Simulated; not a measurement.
# CH2Br: vertical energies of changing the electron count in Python

What does it cost to change the electron count of CH2Br? A script is to give vertical energies of changing the electron count; the system is CH2Br.

Program: the Python package of the program. Level of theory: CCSD(T)/def2-SVPD. These are calculated values, not measurements.

### Step 1. Starting point

Bond lengths: C1–Br2 1.865 Å, C1–H3 1.134 Å, C1–H4 1.030 Å. Angles: Br2–C1–H3 113.6°, Br2–C1–H4 117.7°, H3–C1–H4 128.6°.

The script reads ch2br.xyz:

```xyz
4

C     0.01600   -0.23020   -0.10070
Br    0.18010    1.37300    0.83700
H    -0.37000   -0.10000   -1.15880
H     0.22950   -1.10300    0.40210
```

### Step 2. Script

ip.py

```python
"""Removing and adding an electron on CH2Br at fixed geometry."""

import dft as az

BASIS_SET = "def2-SVPD"
METHOD = "CCSD(T)"


def energy_of(molecule, charge=0, unpaired=0):
    calc = (
        molecule.calculation()
        .basis(gaussian=BASIS_SET)
        .correlation(METHOD, electrons="valence")
        .accuracy("high")
    )
    if charge:
        calc = calc.charge(charge)
    if unpaired:
        calc = calc.spin("collinear", total=unpaired)
    return calc.run().report["free_energy_ev"]

geometry = az.Crystal.molecule_from_extxyz("ch2br.xyz")

# delta-SCF style differences, no relaxation
parent = energy_of(geometry, 0, 1)
cation = energy_of(geometry, 1, 0)
print(f"E(N)   = {parent:.5f} eV")
print(f"E(N-1) = {cation:.5f} eV  (0 unpaired)")
print(f"vertical ionisation energy {cation - parent:.3f} eV")
anion = energy_of(geometry, -1, 0)
print(f"E(N+1) = {anion:.5f} eV  (0 unpaired)")
print(f"vertical electron affinity {parent - anion:.3f} eV" + ("" if anion < parent else " (unbound in this basis)"))
print(f"fundamental gap IP - EA = {cation + anion - 2 * parent:.3f} eV")
```

### Step 3. The run

The run is started by

```bash
> python ip.py
```

Log:

```text
E(N)   = -71060.95723 eV
E(N-1) = -71052.37723 eV  (0 unpaired)
vertical ionisation energy 8.580 eV
E(N+1) = -71060.79809 eV  (0 unpaired)
vertical electron affinity -0.159 eV (unbound in this basis)
fundamental gap IP - EA = 8.739 eV
```

It took 50 s on 1 thread of Arm Neoverse V2, shared host; peak memory 0.68 GiB.

### Step 4. Run by run

One row for each of the 3 runs:

```
run            system  unpaired or total moment  energy (eV)  <S²>  iterations in all  CPU time (s)
  1             CH2Br                         1  -71060.9572  0.77                 48            30
  2  CH2Br, charge +1                   not set  -71052.3772  0.00                 49           9.2
  3  CH2Br, charge -1                   not set  -71060.7981  0.00                 53            11
```

Totals carry meaning only in balanced differences at one level of theory.

### Step 5. What came out

| quantity | value |
| --- | --- |
| vertical ionisation energy | 8.580 eV |
| vertical electron affinity | -0.159 eV |
| runs compared | 3 |

What this shows: The ionisation energy is a difference of two total energies at the neutral geometry. The added electron isn't bound in this basis, so the negative affinity reflects the basis as much as the molecule. At this unrelaxed geometry removing an electron costs 8.58 eV and an added one is unbound in this basis (by 0.16 eV). What to keep in mind:
- The geometry is a force-field or estimated start, not a minimum of this method, and the basis set is short of its limit. All parts are taken at fixed geometry, without zero-point energy. At an unrelaxed start these energies can be a whole eV from those at the minimum, and a small affinity can change sign.
- Only the spin states typed were run; another state of an ion can lie lower, by up to an eV or two.
- A negative electron affinity means that the anion is unbound here; its size hangs on the basis and tends to about zero as the basis grows, and so does its part in any gap built on it.
